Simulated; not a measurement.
# A two-dimensional sheet of InP of the honeycomb type: a line through an energy map, part 2 of 2

Aim: follow the energy of a two-dimensional sheet of InP of the honeycomb type (2 atoms in the cell) along one coordinate, lattice constant a of the sheet (both vectors scaled alike), with the other held at buckling: height of In1 above P2 = 0.000 Å.

DFT LDA, scalar-relativistic, plane waves, PAW. The steps go on from the part before.

## 7. The run at (4.212 Å, 0.000 Å)

Input file input.yaml:

```yaml
crystal:
  lattice:
    - [4.212, 0.0, 0.0]
    - [-2.106, 3.6476990007, 0.0]
    - [0.0, 0.0, 28.0]
  atoms:
    - { symbol: In, position: [0.3333333333, 0.6666666667, 0.5] }
    - { symbol: P, position: [0.6666666667, 0.3333333333, 0.5] }
  periodic: [true, true, false]
basis:
  ecutwfc: 420
kpoints:
  mp_grid: { grid: [9, 9, 1] }
hamiltonian:
  xc: lda
  pseudopotentials: { kind: paw, paw: { folder: soft_1 } }
scf:
  occupations: { method: gaussian, width: 0.02 }
output:
  forces: true
  stress: true
  eigenvalues: true
```

Started as:

```console
$ dft run input.yaml --threads 1 --pin off --max-ram 3072MiB --backend cpu --events-out ev --progress --plain --runs-dir out
```

What it wrote, shortened:

```text
[...]
SCF converged after 8 iterations
Free energy (F): -6182.425687 eV
[...]
E sigma→0 (E₀):  -6182.425687 eV
Fermi energy:    -5.160887 eV
[...]
--- Forces (eV/Å), atoms counted from 1 ---
  atom   1  In    -0.00000000    -0.00000000    -0.00000000
  atom   2  P      0.00000000     0.00000000     0.00000000
[...]
--- 2D stress c σ (N/m, compression-positive) ---
       -0.867853       0.000000       0.000000
        0.000000      -0.867853       0.000000
        0.000000       0.000000       0.000000
  P = ½ c Tr σ = -0.8679 N/m
--- Band table (eV; the first three rows and the last of 12) ---
  k-point 0: bands = ["-19.8048", "-19.6965", "-19.6965", "-19.5173", "-19.5173", "-15.7608", "-7.1725", "-5.9617", "-5.9617", "-4.9834", "-1.0453", "-0.8193", "-0.8193"]
[...]
  ° read free of the cell's end (the report's vacuum.weakly_bound_levels)
```

Run time: 7.8 s. Hardware: 1 thread of Arm Neoverse V1, shared host; peak memory 0.42 GiB.

From the log: gap on the mesh 0.36 eV (a mesh can miss band crossings, so it may be none).

## 8. Point (4.278 Å, 0.000 Å)

input.yaml: that of step 7 with these lines changed.

```diff
@@ -2,4 +2,4 @@
   lattice:
-    - [4.212, 0.0, 0.0]
-    - [-2.106, 3.6476990007, 0.0]
+    - [4.278, 0.0, 0.0]
+    - [-2.139, 3.7048566774, 0.0]
     - [0.0, 0.0, 28.0]
@@ -22 +22,5 @@
   eigenvalues: true
+  write_density: true
+  write_potential: true
+  elf: true
+  volumetric_format: npy
```

Started as:

```console
$ dft run input.yaml --threads 1 --pin off --max-ram 3072MiB --backend cpu --events-out ev --progress --plain --runs-dir out
```

What it wrote, shortened:

```text
[...]
WARN: The output density's exchange-correlation potential varies sharply where the density is thin. Do not read a vacuum level from v_tot or v_xc, or from such a field of the output density. On a cell that repeats whose density bears no net charge and no dipole along the vacuum's axis use [...]
SCF converged after 8 iterations
Free energy (F): -6182.380545 eV
[...]
E sigma→0 (E₀):  -6182.380432 eV
Entropy (-TS):   -0.000225 eV (-0.113 meV/atom)
Fermi energy:    -5.321784 eV
[...]
--- Forces (eV/Å), atoms counted from 1 ---
  atom   1  In     0.00000000    -0.00000000     0.00000000
  atom   2  P      0.00000000     0.00000000     0.00000000
[...]
--- 2D stress c σ (N/m, compression-positive) ---
       -2.018347       0.000000       0.000000
        0.000000      -2.018347       0.000000
        0.000000       0.000000       0.000000
  P = ½ c Tr σ = -2.0183 N/m
--- Band table (eV; the first three rows and the last of 12) ---
  k-point 0: bands = ["-19.7922", "-19.6870", "-19.6870", "-19.5439", "-19.5439", "-15.6410", "-7.0655", "-6.0347", "-6.0347", "-5.3102", "-1.0378", "-0.9362", "-0.9362"]
[...]
  ° read free of the cell's end (the report's vacuum.weakly_bound_levels)
```

Wall time 11 s (1 thread of Arm Neoverse V1, shared host); peak memory 0.44 GiB.

Read from this run: work function 5.32 eV; gap on the mesh 0.03 eV, too small against the smearing to count.

Plane-averaged electrostatic potential energy of an electron across the slab, counted from the Fermi level:

(z (Å), V (eV)): (8.17, 5.32), (8.46, 5.32), (8.75, 5.32), (9.04, 5.32), (9.33, 5.32), (9.62, 5.32), (9.92, 5.32), (10.21, 5.32), (10.50, 5.32), (10.79, 5.31), (11.08, 5.30), (11.38, 5.27), (11.67, 5.21), (11.96, 5.07), (12.25, 4.78), (12.54, 4.15), (12.83, 2.82), (13.12, -0.26), (13.42, -5.87), (13.71, -10.70), (14.00, -12.34), (14.29, -10.70), (14.58, -5.87), (14.88, -0.26), (15.17, 2.82), (15.46, 4.15), (15.75, 4.78), (16.04, 5.07), (16.33, 5.21), (16.62, 5.27), (16.92, 5.30), (17.21, 5.31), (17.50, 5.32), (17.79, 5.32), (18.08, 5.32), (18.38, 5.32), (18.67, 5.32), (18.96, 5.32), (19.25, 5.32), (19.54, 5.32), (19.83, 5.32)

Density in a lattice plane of the grid's cell (edges 4.28 and 4.28 Å, at 0.500 of the third edge), which holds In and P.

Ten even steps from '0' (0.02 e/Å³) to '9' (10.03 e/Å³):
```
000000000000000000000000
000000000001000000000000
000000001222110000000000
000000123444210000000000
000001356765310000000000
000013589975210000000000
000124799863100000000000
000135787642000000000000
000134554310000000000000
000122322100000000000000
000011110000000000000000
000000000000000000000000
000000000000000000000000
000000000000000000000000
000000000000000000000000
000000000000000000000000
000000000000000000000000
000000000000000000000000
000000000000000000000000
000000000000000000000000
```
Columns run along the first of these edges and rows up along the second, over one cell in 24 and 20 even steps from the bottom left corner. Atoms in the plane (fractional): In at (0.33, 0.67), P at (0.67, 0.33).

ELF in the same plane.

Ten even steps from ' ' (0.00) to '@' (0.86):
```
      ....::------------------------::..        
    ....::::::::::::::::::::::::::::::..        
  ....::::::::::::::....::::::::::::::....      
::::::::::::::....    ....::--::::::::::........
----::::::::..          ..::::::----------------
==--::::::..            ..::::--====++++====++++
++--::::..            ..::::--==****************
++--::::..          ..::::--++##%%%%######%%%%##
**--::::..        ..::::--++%%@@@@%%####%%@@@@%%
**--::::::......::::::--**%%@@@@%%**++**%%@@@@%%
**--::::::::::::::--==**@@@@@@##==::::==%%@@@@%%
**--::::----::::--==**@@@@@@**::      ==%%@@@@%%
++----::::::::--==**%%@@@@**::      ..==%%@@@@##
==--::::::::--==**##%%%%##::        ::++%%%%##**
--::::::::::--==**##%%##++::..  ..::++######**==
::........::--==**########++++++++**####**++==--
        ....--==**##%%%%@@@@@@%%%%%%##**++--::..
        ....--==**##%%@@@@@@@@@@@@%%**++--::..  
        ....--==**##%%%%@@@@%%%%##**++--::..    
        ..::--==++++**********++++==--::..      
```
Columns run along the first of these edges and rows up along the second, over one cell in 24 and 20 even steps from the bottom left corner. Atoms in the plane (fractional): In at (0.33, 0.67), P at (0.67, 0.33).

Both are smooth fields of the valence electrons: close to the nuclei they are not physical.

Maxima of ELF outside the ion cores: 0.89 beside P, off the lines to its neighbours, 1.0 Å from P; 0.86 on the P–In line, 0.9 Å from P.

## 9. Point (4.345 Å, 0.000 Å)

input.yaml: that of step 8 with these lines changed.

```diff
@@ -2,4 +2,4 @@
   lattice:
-    - [4.278, 0.0, 0.0]
-    - [-2.139, 3.7048566774, 0.0]
+    - [4.345, 0.0, 0.0]
+    - [-2.1725, 3.7628803794, 0.0]
     - [0.0, 0.0, 28.0]
```

Started as:

```console
$ dft run input.yaml --threads 1 --pin off --max-ram 3072MiB --backend cpu --events-out ev --progress --plain --runs-dir out
```

What it wrote, shortened:

```text
Warning: <dir> the record states the generating functional pbe (its physics header spells it `PBE`), which answers neither for hamiltonian.xc's functional nor for the lda family's — results may be inconsistent (PPs are generated against a specific XC)
[...]
Warning: RAYON_NUM_THREADS=1 ignored (pool sized by the plan → 1); use --threads N
[...]
[... 4 set-up lines as earlier in the session ...]
[...]
Crystal: 2 atoms, lattice volume = 457.792 Å³
Basis set: ecut = 420 eV, 9015 PW (Γ)
Bands: 13, of which v1, the nominal top of the filled ones, is band 9 counted from 1 (8 counted from 0)
[... 1 set-up line as earlier in the session ...]
Space group: P-6m2 (ITA 187), of the structure as read, at distance tolerance 7.7e-5 Å
k-points: 12 of 81 (time reversal used)
[...]
SCF iter   1: F=—  HF=-6182.942087 eV  |F-HF|=—  |Δ(HF+E_count)|=         —  Δρ=1.40e-2  dr2=2.09e0  ethr=3.10e-3  ⟨swp⟩=12.6  Hψ=1625  notcnv=0
[...]
SCF iter   7: F=-6182.307175 eV  HF=-6182.307175 eV  |F-HF|=9.95e-8  |Δ(HF+E_count)|=   1.38e-6  Δρ=2.29e-6  dr2=3.96e-8  ethr=5.56e-10  ⟨swp⟩=19.2  Hψ=1715  notcnv=0
[...]
WARN: The output density's exchange-correlation potential varies sharply where the density is thin. Do not read a vacuum level from v_tot or v_xc, or from such a field of the output density. On a cell that repeats whose density bears no net charge and no dipole along the vacuum's axis use [...]
SCF converged after 7 iterations
Free energy (F): -6182.307175 eV
[...]
E sigma→0 (E₀):  -6182.307035 eV
Entropy (-TS):   -0.000279 eV (-0.139 meV/atom)
Fermi energy:    -5.338297 eV
[...]
--- Forces (eV/Å), atoms counted from 1 ---
  atom   1  In     0.00000000    -0.00000000    -0.00000000
  atom   2  P     -0.00000000     0.00000000     0.00000000
[...]
--- 2D stress c σ (N/m, compression-positive) ---
       -2.803026       0.000000       0.000000
        0.000000      -2.803026       0.000000
        0.000000       0.000000       0.000000
  P = ½ c Tr σ = -2.8030 N/m
--- Band table (eV; the first three rows and the last of 12) ---
  k-point 0: bands = ["-19.7598", "-19.6568", "-19.6568", "-19.5445", "-19.5445", "-15.5124", "-6.9579", "-6.0867", "-6.0867", "-5.6122", "-1.0349", "-1.0349", "-1.0266"]
[...]
  ° read free of the cell's end (the report's vacuum.weakly_bound_levels)
```

Run time: 12 s. Hardware: 1 thread of Arm Neoverse V1, shared host; peak memory 0.44 GiB.

This gives work function 5.34 eV.

Plane-averaged electrostatic potential energy of an electron across the slab, counted from the Fermi level:

(z (Å), V (eV)): (8.17, 5.34), (8.46, 5.34), (8.75, 5.34), (9.04, 5.34), (9.33, 5.34), (9.62, 5.34), (9.92, 5.34), (10.21, 5.34), (10.50, 5.33), (10.79, 5.33), (11.08, 5.31), (11.38, 5.29), (11.67, 5.22), (11.96, 5.09), (12.25, 4.80), (12.54, 4.19), (12.83, 2.89), (13.12, -0.11), (13.42, -5.56), (13.71, -10.26), (14.00, -11.86), (14.29, -10.26), (14.58, -5.56), (14.88, -0.11), (15.17, 2.89), (15.46, 4.19), (15.75, 4.80), (16.04, 5.09), (16.33, 5.22), (16.62, 5.29), (16.92, 5.31), (17.21, 5.33), (17.50, 5.33), (17.79, 5.34), (18.08, 5.34), (18.38, 5.34), (18.67, 5.34), (18.96, 5.34), (19.25, 5.34), (19.54, 5.34), (19.83, 5.34)

Density in a lattice plane of the grid's cell (edges 4.34 and 4.34 Å, at 0.500 of the third edge), which holds In and P.

Ten even steps from '0' (0.02 e/Å³) to '9' (10.01 e/Å³):
```
000000000000000000000000
000000000000000000000000
000000001222100000000000
000000123443210000000000
000001356765310000000000
000013589975210000000000
000124799863100000000000
000135787642000000000000
000124554310000000000000
000122322100000000000000
000001100000000000000000
000000000000000000000000
000000000000000000000000
000000000000000000000000
000000000000000000000000
000000000000000000000000
000000000000000000000000
000000000000000000000000
000000000000000000000000
000000000000000000000000
```
Columns run along the first of these edges and rows up along the second, over one cell in 24 and 20 even steps from the bottom left corner. Atoms in the plane (fractional): In at (0.33, 0.67), P at (0.67, 0.33).

ELF in the same plane.

Ten even steps from ' ' (0.00) to '@' (0.86):
```
        ..::------------------------::..        
      ..::::::::::::::::::::::::::::::..        
  ....::::::::::::::..::::::::::::::::....      
..::::::::::::::..    ....::--::::::::::........
----::::::::..          ..::--::--------::::::--
==--::::::..            ..::::--================
++--::::..            ..::::--==****************
++--::::..          ..::::--++##%%%%######%%%%##
**--::::..        ..::::--++%%@@@@%%%%%%%%@@@@%%
**--::::::......::::::--**%%@@@@%%##**##%%@@@@%%
**--::::::::::::::--==**@@@@@@##==::::++%%@@@@%%
++--::::----::::--==**%%@@@@**::    ..==%%@@@@%%
++----::::::::--==**%%@@@@**::      ..==%%@@%%##
==--::::::::--==++##%%%%##--        ::**%%%%##**
--::::::::::--==**##%%##**::......--++######**==
..........::--==++####%%##**++++**######**++==::
        ....::==++##%%%%@@@@@@@@%%%%##**++--::..
          ..::==**##%%@@@@@@@@@@%%%%**++--::..  
          ..--==**##%%%%@@@@%%%%##**==--::..    
        ..::--==++++**********++++==--::..      
```
Columns run along the first of these edges and rows up along the second, over one cell in 24 and 20 even steps from the bottom left corner. Atoms in the plane (fractional): In at (0.33, 0.67), P at (0.67, 0.33).

Both are smooth fields of the valence electrons: close to the nuclei they are not physical.

Maxima of ELF outside the ion cores: 0.90 beside P, off the lines to its neighbours, 1.0 Å from P; 0.86 on the P–In line, 0.9 Å from P.

## 10. Variant: xc_grid 3, xc rpbe, ecutwfc left out

input.yaml: that of step 9 with these lines changed.

```diff
@@ -10,3 +10,3 @@
 basis:
-  ecutwfc: 420
+  xc_grid: 3
 kpoints:
@@ -14,3 +14,3 @@
 hamiltonian:
-  xc: lda
+  xc: rpbe
   pseudopotentials: { kind: paw, paw: { folder: soft_1 } }
@@ -20,7 +20,3 @@
   forces: true
+  eigenvalues: true
   stress: true
-  eigenvalues: true
-  write_density: true
-  write_potential: true
-  elf: true
-  volumetric_format: npy
```

Started as:

```console
$ dft run input.yaml --threads 1 --pin off --max-ram 3072MiB --backend cpu --events-out ev --progress --plain --runs-dir out
```

What it wrote, shortened:

```text
Warning: RAYON_NUM_THREADS=1 ignored (pool sized by the plan → 1); use --threads N
[...]
[... 3 set-up lines as earlier in the session ...]
Functional definition: RPBE
[...]
Crystal: 2 atoms, lattice volume = 457.792 Å³
Basis set: ecut = 420 eV, 9015 PW (Γ), exchange–correlation on 90×90×576 points (27 copies of the dense FFT grid, shifted against one another)
Bands: 13, of which v1, the nominal top of the filled ones, is band 9 counted from 1 (8 counted from 0)
[... 2 set-up lines as earlier in the session ...]
k-points: 12 of 81 (time reversal used)
[...]
SCF iter   1: F=—  HF=-6365.658296 eV  |F-HF|=—  |Δ(HF+E_count)|=         —  Δρ=1.50e-2  dr2=2.37e0  ethr=3.10e-3  ⟨swp⟩=11.3  Hψ=1553  notcnv=0
[...]
SCF iter   8: F=-6365.011459 eV  HF=-6365.011459 eV  |F-HF|=2.88e-8  |Δ(HF+E_count)|=   4.82e-7  Δρ=1.04e-6  dr2=6.93e-9  ethr=5.56e-10  ⟨swp⟩=12.3  Hψ=1083  notcnv=0
[...]
SCF converged after 8 iterations
Free energy (F): -6365.011459 eV
[...]
E sigma→0 (E₀):  -6365.011417 eV
Entropy (-TS):   -0.000085 eV (-0.042 meV/atom)
Fermi energy:    -4.959502 eV
[...]
--- Forces (eV/Å), atoms counted from 1 ---
  atom   1  In     0.00000000    -0.00000000    -0.00000000
  atom   2  P      0.00000000     0.00000000     0.00000000
[...]
--- 2D stress c σ (N/m, compression-positive) ---
       -0.838459       0.000000       0.000000
        0.000000      -0.838459       0.000000
        0.000000       0.000000       0.000000
  P = ½ c Tr σ = -0.8385 N/m
--- Band table (eV; the first three rows and the last of 12) ---
  k-point 0: bands = ["-19.4853", "-19.3436", "-19.3436", "-19.2701", "-19.2701", "-15.0914", "-6.5282", "-5.6883", "-5.6883", "-4.9371", "-0.9043 (-0.9044°)", "-0.5719", "-0.5143"]
[...]
  ° read free of the cell's end (the report's vacuum.weakly_bound_levels)
```

It took 9.2 s on 1 thread of Arm Neoverse V1, shared host; peak memory 0.59 GiB.

```
    run     ending   energy change  gap (eV)  force (eV/Å)  cycles   time
 step 9  converged               -      0.00          0.00       7   12 s
variant  converged  not comparable      0.05          0.00       8  9.2 s
```

A change of functional puts the total energy on another scale; the mesh shows a spacing of 0.05 eV at the Fermi level, which on a coarse mesh need not be a gap. The numerical grids changed too.

## 11. What came out

This closing draws on all 2 parts.

| lattice constant a of the sheet (both vectors scaled alike) (Å) | step | energy (meV/atom) | slope (meV/atom per Å) | band gap on the k-mesh (eV) |
| --- | --- | --- | --- | --- |
| 3.879 | 3 | 286 | −2226 | 2.18 |
| 3.946 | 4 | 160 | −1573 | 1.80 |
| 4.012 | 5 | 74 | −1022 | 1.43 |
| 4.079 | 6 | 22 | −544 | 1.06 |
| 4.145 | – | 0 | −144 | 0.70 |
| 4.212 | 7 | 2.1 | 198 | 0.36 |
| 4.278 | 8 | 25 | 467 | 0.03 |
| 4.345 | 9 | 61 | 658 | 0.00 |

Energies count from the lowest point of the line. Rows without a step come from runs not printed here or follow by symmetry. Slopes come from the forces (and the stress, where the cell changes), not from differences of energies.

```
                                                                    run                                                                                                      outcome
step 10, run with xc_grid 3, xc rpbe, ecutwfc left out (against step 9)  converged; the mesh shows a spacing of 0.05 eV at the Fermi level, which on a coarse mesh need not be a gap
```

What this shows: Of the points computed the energy is lowest at 4.145 Å. Energies and slopes round the minimum, fitted together, put the minimum at 4.1718 Å, with a curvature of about 5200 meV/atom per Å². The highest point computed, at 3.879 Å, lies 286 meV/atom above the lowest. The gap on the mesh reads zero on part of the line; semilocal functionals close small gaps early. This is one cut through a surface in two coordinates; the map's lowest point lies off it. The gap on the mesh closes on part of the grid.

Spin-orbit coupling is left out, though the cell holds In; it can move the gap.
